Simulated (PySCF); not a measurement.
# C3H3BF2Se: core binding energies at several levels of theory

Aim: compute the core binding energies of C3H3BF2Se (`FBC1=C(F)C[Se]1`) at several levels, and see how far they spread and what each costs.

The runs use PySCF 2.14.0, with density-fitted response routines of our own; the level of theory stands in each step. All values are computed, except where a source is named. Atoms count from 0, in the outputs and in this text.

### Step 1. Starting geometry

10 atoms, charge 0, multiplicity 1; geometry from: GFN2-xTB. The atoms were then displaced at random by about 0.01 Å, so the start is not that level's minimum.

Bonds of the start (Å): F0–B1 1.32, B1–C2 1.55, C2–C3 1.31, C3–F4 1.34, C3–C5 1.51, C5–Se6 2.00, Se6–C2 1.93, B1–H7 1.17, C5–H8 1.10, C5–H9 1.09.

### Step 2. Relaxing the molecule at PBE0-D3(BJ)/def2-SVP

The job: settings as JSON, then the geometry in Å.

```
{"job": {"xc": "PBE0", "basis": "def2-SVP", "d3": "d3bj", "grid": 1, "shake": 0.01, "kind": "geom"}, "charge": 0, "multiplicity": 1}
F      2.720240     0.071410    -1.386200
B      1.972610    -0.436260    -0.429380
C      0.499960     0.015950    -0.276980
C     -0.448130    -0.292370     0.568250
F     -0.483160    -1.167120     1.576510
C     -1.665660     0.518010     0.177460
Se    -0.538870     1.303000    -1.275570
H      2.499090    -1.221180     0.265930
H     -1.990960     1.248830     0.937960
H     -2.514690    -0.061200    -0.179050
```

On the command line:

```console
$ OMP_NUM_THREADS=1 python probes_run.py task.json out
```

The driver reads the jobs from task.json and runs them one after another.

Standard output:

```text
step   0  E = -2741.03027026  max force = 0.059200
step   1  E = -2741.03292216  max force = 0.020094
step   2  E = -2741.03360859  max force = 0.011773
step   3  E = -2741.03454939  max force = 0.001650
step   4  E = -2741.03456443  max force = 0.002671
step   5  E = -2741.03465520  max force = 0.000966
step   6  E = -2741.03467509  max force = 0.000520
step   7  E = -2741.03468608  max force = 0.000411
optimisation converged
```

Wall time 71 s (1 thread of Arm Neoverse V1, shared host); peak memory 0.55 GiB.

Step by step:

```csv
step,energy from step 0 (eV),largest force component (eV/Å)
0,0.0000,3.0442
1,-0.0722,1.0333
2,-0.0908,0.6054
3,-0.1164,0.0848
4,-0.1169,0.1373
5,-0.1193,0.0497
6,-0.1199,0.0267
7,-0.1202,0.0211
```

Close pairs (by a distance rule), those that changed most:

```csv
bond,before (Å),after (Å),change (Å)
C2–C3,1.307,1.349,+0.042
B1–H7,1.173,1.209,+0.036
C3–C5,1.514,1.483,-0.031
C3–F4,1.335,1.315,-0.020
B1–C2,1.548,1.533,-0.015
C5–Se6,1.999,1.987,-0.012
C5–H9,1.088,1.100,+0.012
C2–Se6,1.932,1.943,+0.011
```

The next job starts from the end point, and lists it.

```csv
at the end point,value
point group (found at 0.08 Å tolerance),Cs
"rotational constants (GHz, main isotopes)","1.886, 1.688, 0.896"
dipole moment (D),2.29
```

### Step 3. X-ray photoelectron lines: SCAN, X2C

The job: settings as JSON, then the geometry in Å.

```
{"job": {"kind": "xps"}, "charge": 0, "multiplicity": 1}
F      2.629710     0.267954    -1.561393
B      1.998118    -0.214717    -0.501897
C      0.498707     0.051390    -0.329186
C     -0.399446    -0.276218     0.622845
F     -0.219644    -0.970341     1.725323
C     -1.708760     0.296433     0.225278
Se    -0.810540     1.013542    -1.395348
H      2.636704    -0.852934     0.302433
H     -2.092507     1.087393     0.886285
H     -2.494672    -0.440054     0.001960
```

With the program's defaults for keys left out, this is: delta-SCF UKS SCAN, pcX-2 on the ionised atom, pcseg-1 elsewhere, spin-free X2C.

Standard output:

```text
ground state, core basis on atom 0 (F), 157 functions
  cycle   1  E = -2764.12347380  |g| = 6.85e-01
  cycle   2  E = -2763.86933964  |g| = 1.36e+00
  cycle   3  E = -2764.19288654  |g| = 2.23e-01
  cycle   4  E = -2764.20309552  |g| = 1.04e-01
  cycle   5  E = -2764.20571771  |g| = 4.12e-02
  cycle   6  E = -2764.20608116  |g| = 1.26e-02
  cycle   7  E = -2764.20611458  |g| = 5.44e-03
  cycle   8  E = -2764.20612051  |g| = 1.66e-03
  cycle   9  E = -2764.20612086  |g| = 6.08e-04
  cycle  10  E = -2764.20612294  |g| = 1.32e-04
  E(ground) = -2764.21561569 Eh
hole in F 1s of atom 0
  cycle   1  E = -2737.83911885  |g| = 2.58e+00
  cycle   2  E = -2737.19594059  |g| = 2.25e+00
  cycle   3  E = -2738.32735799  |g| = 7.58e-01
  cycle   4  E = -2738.38021191  |g| = 7.05e-01
  cycle   5  E = -2738.72043344  |g| = 1.26e-01
  cycle   6  E = -2738.73192757  |g| = 6.26e-02
  cycle   7  E = -2738.73371477  |g| = 3.31e-02
  cycle   8  E = -2738.73414072  |g| = 5.37e-03
  cycle   9  E = -2738.73415728  |g| = 1.63e-03
  cycle  10  E = -2738.73416267  |g| = 1.31e-03
  cycle  11  E = -2738.73416533  |g| = 9.18e-04
  cycle  12  E = -2738.73416779  |g| = 9.61e-04
  cycle  13  E = -2738.73417378  |g| = 6.56e-04
  cycle  14  E = -2738.73417869  |g| = 4.86e-04
  E(ion) = -2738.75134500 Eh   <S^2> = 0.7642   hole on atom = 1.000   binding energy = 692.918 eV
ground state, core basis on atom 1 (B), 157 functions
  cycle   1  E = -2764.15614809  |g| = 1.16e-01
  cycle   2  E = -2764.15189401  |g| = 1.94e-01
  cycle   3  E = -2764.15788038  |g| = 1.62e-02
  cycle   4  E = -2764.15784609  |g| = 1.87e-02
  cycle   5  E = -2764.15793620  |g| = 3.78e-03
  cycle   6  E = -2764.15794109  |g| = 1.01e-03
  cycle   7  E = -2764.15793757  |g| = 2.27e-04
  E(ground) = -2764.16648586 Eh
hole in B 1s of atom 1
  cycle   1  E = -2756.49035970  |g| = 1.16e+00
  cycle   2  E = -2754.58126312  |g| = 2.02e+00
  cycle   3  E = -2756.65869468  |g| = 5.75e-01
  cycle   4  E = -2756.45212203  |g| = 7.22e-01
  cycle   5  E = -2756.87640693  |g| = 2.25e-01
  cycle   6  E = -2756.90542258  |g| = 1.46e-01
  cycle   7  E = -2756.91093903  |g| = 9.66e-02
  cycle   8  E = -2756.91554856  |g| = 6.01e-02
  cycle   9  E = -2756.91760358  |g| = 3.59e-02
  cycle  10  E = -2756.91871376  |g| = 1.80e-02
  cycle  11  E = -2756.91890174  |g| = 6.38e-03
  cycle  12  E = -2756.91891474  |g| = 3.91e-03
  cycle  13  E = -2756.91892011  |g| = 1.79e-03
  cycle  14  E = -2756.91891921  |g| = 6.03e-04
  cycle  15  E = -2756.91891973  |g| = 2.25e-04
  E(ion) = -2756.92880902 Eh   <S^2> = 1.2840   hole on atom = 1.000   binding energy = 196.947 eV
ground state, core basis on atom 2 (C), 157 functions
  cycle   1  E = -2764.16618268  |g| = 6.03e-02
  cycle   2  E = -2764.16573516  |g| = 4.71e-02
  cycle   3  E = -2764.16552246  |g| = 5.32e-02
  cycle   4  E = -2764.16628753  |g| = 1.08e-02
  cycle   5  E = -2764.16631723  |g| = 1.85e-03
  cycle   6  E = -2764.16631803  |g| = 4.50e-04
  E(ground) = -2764.17409499 Eh
hole in C 1s of atom 2
  cycle   1  E = -2752.88970812  |g| = 1.52e+00
  cycle   2  E = -2751.51163778  |g| = 2.22e+00
  cycle   3  E = -2753.33573328  |g| = 5.83e-01
  cycle   4  E = -2753.43141896  |g| = 3.79e-01
  cycle   5  E = -2753.47422144  |g| = 1.37e-01
  cycle   6  E = -2753.48253978  |g| = 3.64e-02
  cycle   7  E = -2753.48317495  |g| = 2.10e-02
  cycle   8  E = -2753.48339908  |g| = 8.15e-03
  cycle   9  E = -2753.48345567  |g| = 4.42e-03
  cycle  10  E = -2753.48348523  |g| = 3.29e-03
  cycle  11  E = -2753.48349978  |g| = 1.66e-03
  cycle  12  E = -2753.48350097  |g| = 7.23e-04
  cycle  13  E = -2753.48350128  |g| = 3.09e-04
  E(ion) = -2753.49078249 Eh   <S^2> = 0.8075   hole on atom = 1.000   binding energy = 290.708 eV
ground state, core basis on atom 3 (C), 157 functions
  cycle   1  E = -2764.16978888  |g| = 5.90e-02
  cycle   2  E = -2764.16964355  |g| = 3.14e-02
  cycle   3  E = -2764.16940512  |g| = 4.46e-02
  cycle   4  E = -2764.16984698  |g| = 8.36e-03
  cycle   5  E = -2764.16986696  |g| = 1.63e-03
  cycle   6  E = -2764.16986760  |g| = 4.99e-04
  E(ground) = -2764.17707906 Eh
hole in C 1s of atom 3
  cycle   1  E = -2752.79858724  |g| = 1.52e+00
  cycle   2  E = -2748.65730615  |g| = 3.14e+00
  cycle   3  E = -2752.81357525  |g| = 1.11e+00
  cycle   4  E = -2753.23064496  |g| = 6.20e-01
  cycle   5  E = -2753.38361053  |g| = 1.69e-01
  cycle   6  E = -2753.38810381  |g| = 1.37e-01
  cycle   7  E = -2753.39535939  |g| = 2.95e-02
  cycle   8  E = -2753.39585508  |g| = 1.12e-02
  cycle   9  E = -2753.39592110  |g| = 1.02e-02
  cycle  10  E = -2753.39603356  |g| = 5.05e-03
  cycle  11  E = -2753.39607945  |g| = 3.91e-03
  cycle  12  E = -2753.39609574  |g| = 1.90e-03
  cycle  13  E = -2753.39609945  |g| = 7.72e-04
  cycle  14  E = -2753.39609834  |g| = 4.33e-04
  E(ion) = -2753.40393057 Eh   <S^2> = 0.8395   hole on atom = 1.000   binding energy = 293.152 eV
ground state, core basis on atom 4 (F), 157 functions
  cycle   1  E = -2764.20713644  |g| = 1.21e-01
  cycle   2  E = -2764.20545887  |g| = 1.03e-01
  cycle   3  E = -2764.20544464  |g| = 9.51e-02
  cycle   4  E = -2764.20730469  |g| = 2.73e-02
  cycle   5  E = -2764.20750285  |g| = 1.17e-03
  cycle   6  E = -2764.20750324  |g| = 7.51e-04
  cycle   7  E = -2764.20750454  |g| = 2.40e-04
  E(ground) = -2764.21654522 Eh
hole in F 1s of atom 4
  cycle   1  E = -2737.80065170  |g| = 2.58e+00
  cycle   2  E = -2735.79160091  |g| = 2.73e+00
  cycle   3  E = -2737.48077933  |g| = 1.36e+00
  cycle   4  E = -2738.53577781  |g| = 5.70e-01
  cycle   5  E = -2738.68305788  |g| = 2.25e-01
  cycle   6  E = -2738.70939029  |g| = 8.49e-02
  cycle   7  E = -2738.71306170  |g| = 1.83e-02
  cycle   8  E = -2738.71320128  |g| = 8.93e-03
  cycle   9  E = -2738.71323561  |g| = 3.28e-03
  cycle  10  E = -2738.71324467  |g| = 1.66e-03
  cycle  11  E = -2738.71324527  |g| = 1.10e-03
  cycle  12  E = -2738.71324898  |g| = 8.55e-04
  cycle  13  E = -2738.71325350  |g| = 6.55e-04
  cycle  14  E = -2738.71325783  |g| = 3.13e-04
  E(ion) = -2738.72831767 Eh   <S^2> = 0.7598   hole on atom = 1.000   binding energy = 693.570 eV
ground state, core basis on atom 5 (C), 157 functions
  cycle   1  E = -2764.16462945  |g| = 1.04e-01
  cycle   2  E = -2764.16137794  |g| = 1.63e-01
  cycle   3  E = -2764.16561743  |g| = 2.91e-02
  cycle   4  E = -2764.16557098  |g| = 3.03e-02
  cycle   5  E = -2764.16583034  |g| = 3.06e-03
  cycle   6  E = -2764.16583132  |g| = 1.02e-03
  cycle   7  E = -2764.16583235  |g| = 2.18e-04
  E(ground) = -2764.17260351 Eh
hole in C 1s of atom 5
  cycle   1  E = -2752.85572832  |g| = 1.51e+00
  cycle   2  E = -2751.67111142  |g| = 2.10e+00
  cycle   3  E = -2753.27305162  |g| = 5.63e-01
  cycle   4  E = -2753.31075693  |g| = 4.71e-01
  cycle   5  E = -2753.42817088  |g| = 1.51e-01
  cycle   6  E = -2753.43725272  |g| = 5.95e-02
  cycle   7  E = -2753.43838473  |g| = 1.54e-02
  cycle   8  E = -2753.43849384  |g| = 5.71e-03
  cycle   9  E = -2753.43851412  |g| = 2.93e-03
  cycle  10  E = -2753.43851902  |g| = 1.71e-03
  cycle  11  E = -2753.43852420  |g| = 9.10e-04
  cycle  12  E = -2753.43852780  |g| = 6.83e-04
  cycle  13  E = -2753.43852979  |g| = 4.73e-04
  E(ion) = -2753.44588233 Eh   <S^2> = 0.7751   hole on atom = 1.000   binding energy = 291.889 eV
```

It took 49 s on 1 thread of Arm Neoverse V1, shared host; peak memory 0.53 GiB.

The holes in one table. −ε is the ground-state orbital energy:

```csv
hole,stands for,environment,ΔSCF (eV),−ε (eV),⟨S²⟩
F1s on F0,F0,fluorine bonded to B,692.92,667.1,0.764
B1s on B1,B1,"boron bonded to C, F, H",196.95 (doubtful),181.7,1.284
C1s on C2,C2,fully substituted alkene carbon,290.71,274.5,0.808
C1s on C3,C3,fully substituted alkene carbon bonded to F,293.15,277.1,0.839
F1s on F4,F4,vinylic fluorine,693.57,668.2,0.760
C1s on C5,C5,allylic sp3 CH2 bonded to Se,291.89,275.4,0.775
```

Doubtful: the ion did not converge, its hole moved, or its ⟨S²⟩ is well above 0.75. Rows just under that mark are hardly safer.

### Step 4. Core holes by ΔSCF: B3LYP, X2C

The job, as its differences from that of step 3:

```diff
@@ -1,2 +1,2 @@
-{"job": {"kind": "xps"}, "charge": 0, "multiplicity": 1}
+{"job": {"kind": "xps", "xc": "B3LYP"}, "charge": 0, "multiplicity": 1}
 F      2.629710     0.267954    -1.561393
```

Method: delta-SCF UKS B3LYP, pcX-2 on the ionised atom, pcseg-1 elsewhere, spin-free X2C.

Standard output:

```text
ground state, core basis on atom 0 (F), 157 functions
  cycle   1  E = -2764.17089509  |g| = 6.57e-01
  cycle   2  E = -2763.99329767  |g| = 1.19e+00
  cycle   3  E = -2764.24580550  |g| = 1.30e-01
  cycle   4  E = -2764.24881037  |g| = 7.06e-02
  cycle   5  E = -2764.24997081  |g| = 1.95e-02
  cycle   6  E = -2764.25004705  |g| = 6.60e-03
  cycle   7  E = -2764.25005860  |g| = 1.53e-03
  cycle   8  E = -2764.25005938  |g| = 3.31e-04
  E(ground) = -2764.25302040 Eh
hole in F 1s of atom 0
  cycle   1  E = -2737.89372670  |g| = 2.60e+00
  cycle   2  E = -2737.58933186  |g| = 2.18e+00
  cycle   3  E = -2738.58734028  |g| = 5.75e-01
  cycle   4  E = -2738.60691947  |g| = 5.36e-01
  cycle   5  E = -2738.79285781  |g| = 6.75e-02
  cycle   6  E = -2738.79575922  |g| = 2.84e-02
  cycle   7  E = -2738.79621186  |g| = 9.31e-03
  cycle   8  E = -2738.79627073  |g| = 1.95e-03
  cycle   9  E = -2738.79627290  |g| = 8.67e-04
  cycle  10  E = -2738.79627546  |g| = 4.62e-04
  E(ion) = -2738.79929640 Eh   <S^2> = 0.7547   hole on atom = 1.000   binding energy = 692.631 eV
ground state, core basis on atom 1 (B), 157 functions
  cycle   1  E = -2764.19713878  |g| = 7.11e-02
  cycle   2  E = -2764.19612693  |g| = 1.02e-01
  cycle   3  E = -2764.19776570  |g| = 8.93e-03
  cycle   4  E = -2764.19776977  |g| = 7.21e-03
  cycle   5  E = -2764.19778242  |g| = 1.14e-03
  cycle   6  E = -2764.19778330  |g| = 3.22e-04
  E(ground) = -2764.20079923 Eh
hole in B 1s of atom 1
  cycle   1  E = -2756.51610114  |g| = 1.16e+00
  cycle   2  E = -2754.85713168  |g| = 1.91e+00
  cycle   3  E = -2756.72534033  |g| = 5.32e-01
  cycle   4  E = -2756.82557173  |g| = 3.99e-01
  cycle   5  E = -2756.93259688  |g| = 1.08e-01
  cycle   6  E = -2756.93754580  |g| = 7.30e-02
  cycle   7  E = -2756.94000740  |g| = 2.57e-02
  cycle   8  E = -2756.94070433  |g| = 1.89e-02
  cycle   9  E = -2756.94142436  |g| = 1.45e-02
  cycle  10  E = -2756.94174875  |g| = 9.48e-03
  cycle  11  E = -2756.94186732  |g| = 3.20e-03
  cycle  12  E = -2756.94187665  |g| = 1.14e-03
  cycle  13  E = -2756.94187743  |g| = 5.48e-04
  cycle  14  E = -2756.94187789  |g| = 2.60e-04
  E(ion) = -2756.94490614 Eh   <S^2> = 1.1853   hole on atom = 1.000   binding energy = 197.443 eV
ground state, core basis on atom 2 (C), 157 functions
  cycle   1  E = -2764.20338623  |g| = 4.77e-02
  cycle   2  E = -2764.20305420  |g| = 4.65e-02
  cycle   3  E = -2764.20342807  |g| = 2.38e-02
  cycle   4  E = -2764.20355203  |g| = 6.85e-03
  cycle   5  E = -2764.20356381  |g| = 1.27e-03
  cycle   6  E = -2764.20356317  |g| = 2.21e-04
  E(ground) = -2764.20669126 Eh
hole in C 1s of atom 2
  cycle   1  E = -2752.93364343  |g| = 1.53e+00
  cycle   2  E = -2751.80605336  |g| = 2.13e+00
  cycle   3  E = -2753.42881874  |g| = 4.57e-01
  cycle   4  E = -2753.49015246  |g| = 2.78e-01
  cycle   5  E = -2753.51597670  |g| = 7.63e-02
  cycle   6  E = -2753.51863364  |g| = 1.13e-02
  cycle   7  E = -2753.51871703  |g| = 5.43e-03
  cycle   8  E = -2753.51873749  |g| = 2.89e-03
  cycle   9  E = -2753.51875044  |g| = 1.30e-03
  cycle  10  E = -2753.51875495  |g| = 6.82e-04
  cycle  11  E = -2753.51875719  |g| = 3.35e-04
  E(ion) = -2753.52184329 Eh   <S^2> = 0.7738   hole on atom = 1.000   binding energy = 290.750 eV
ground state, core basis on atom 3 (C), 157 functions
  cycle   1  E = -2764.20631457  |g| = 5.31e-02
  cycle   2  E = -2764.20562325  |g| = 6.34e-02
  cycle   3  E = -2764.20642324  |g| = 2.39e-02
  cycle   4  E = -2764.20655914  |g| = 9.59e-03
  cycle   5  E = -2764.20658008  |g| = 8.39e-04
  cycle   6  E = -2764.20657827  |g| = 1.71e-04
  E(ground) = -2764.20957710 Eh
hole in C 1s of atom 3
  cycle   1  E = -2752.84166587  |g| = 1.53e+00
  cycle   2  E = -2750.68412063  |g| = 2.60e+00
  cycle   3  E = -2753.23604609  |g| = 5.53e-01
  cycle   4  E = -2753.13308041  |g| = 6.78e-01
  cycle   5  E = -2753.42135769  |g| = 1.30e-01
  cycle   6  E = -2753.42700288  |g| = 8.63e-02
  cycle   7  E = -2753.43051121  |g| = 1.69e-02
  cycle   8  E = -2753.43063751  |g| = 5.90e-03
  cycle   9  E = -2753.43066475  |g| = 2.96e-03
  cycle  10  E = -2753.43068883  |g| = 1.67e-03
  cycle  11  E = -2753.43069681  |g| = 8.03e-04
  cycle  12  E = -2753.43070065  |g| = 3.61e-04
  E(ion) = -2753.43369058 Eh   <S^2> = 0.7932   hole on atom = 1.000   binding energy = 293.227 eV
ground state, core basis on atom 4 (F), 157 functions
  cycle   1  E = -2764.24995846  |g| = 8.63e-02
  cycle   2  E = -2764.24953098  |g| = 6.82e-02
  cycle   3  E = -2764.24996240  |g| = 4.06e-02
  cycle   4  E = -2764.25019429  |g| = 5.91e-03
  cycle   5  E = -2764.25020327  |g| = 9.79e-04
  cycle   6  E = -2764.25020177  |g| = 4.24e-04
  E(ground) = -2764.25339735 Eh
hole in F 1s of atom 4
  cycle   1  E = -2737.85644988  |g| = 2.60e+00
  cycle   2  E = -2736.61522104  |g| = 2.60e+00
  cycle   3  E = -2738.05368261  |g| = 1.07e+00
  cycle   4  E = -2738.59911483  |g| = 5.73e-01
  cycle   5  E = -2738.76784333  |g| = 1.16e-01
  cycle   6  E = -2738.77224516  |g| = 7.14e-02
  cycle   7  E = -2738.77487414  |g| = 1.35e-02
  cycle   8  E = -2738.77496048  |g| = 6.09e-03
  cycle   9  E = -2738.77497607  |g| = 1.76e-03
  cycle  10  E = -2738.77497972  |g| = 4.82e-04
  E(ion) = -2738.77814219 Eh   <S^2> = 0.7552   hole on atom = 1.000   binding energy = 693.217 eV
ground state, core basis on atom 5 (C), 157 functions
  cycle   1  E = -2764.20171121  |g| = 7.16e-02
  cycle   2  E = -2764.20068339  |g| = 9.76e-02
  cycle   3  E = -2764.20226578  |g| = 1.21e-02
  cycle   4  E = -2764.20229470  |g| = 5.33e-03
  cycle   5  E = -2764.20230081  |g| = 4.64e-04
  E(ground) = -2764.20545109 Eh
hole in C 1s of atom 5
  cycle   1  E = -2752.90079140  |g| = 1.52e+00
  cycle   2  E = -2751.98456805  |g| = 1.99e+00
  cycle   3  E = -2753.38753871  |g| = 4.23e-01
  cycle   4  E = -2753.42017983  |g| = 3.24e-01
  cycle   5  E = -2753.47264522  |g| = 8.07e-02
  cycle   6  E = -2753.47536113  |g| = 2.68e-02
  cycle   7  E = -2753.47559239  |g| = 6.63e-03
  cycle   8  E = -2753.47561462  |g| = 1.89e-03
  cycle   9  E = -2753.47561876  |g| = 1.00e-03
  cycle  10  E = -2753.47562074  |g| = 6.68e-04
  cycle  11  E = -2753.47561985  |g| = 1.94e-04
  E(ion) = -2753.47877394 Eh   <S^2> = 0.7638   hole on atom = 1.000   binding energy = 291.888 eV
```

Run time: 77 s. Hardware: 1 thread of Arm Neoverse V1, shared host; peak memory 0.6 GiB.

Binding energies by hole, beside the orbital energy of the ground state; the difference holds orbital relaxation and, for a density functional, its self-interaction error:

```csv
hole,stands for,environment,ΔSCF (eV),−ε (eV),⟨S²⟩
F1s on F0,F0,fluorine bonded to B,692.63,672.5,0.755
B1s on B1,B1,"boron bonded to C, F, H",197.44 (doubtful),185.3,1.185
C1s on C2,C2,fully substituted alkene carbon,290.75,277.8,0.774
C1s on C3,C3,fully substituted alkene carbon bonded to F,293.23,280.3,0.793
F1s on F4,F4,vinylic fluorine,693.22,673.5,0.755
C1s on C5,C5,allylic sp3 CH2 bonded to Se,291.89,278.6,0.764
```

Doubtful: the ion did not converge, its hole moved, or its ⟨S²⟩ is well above 0.75.

(Part 1 of 4 ends here.)
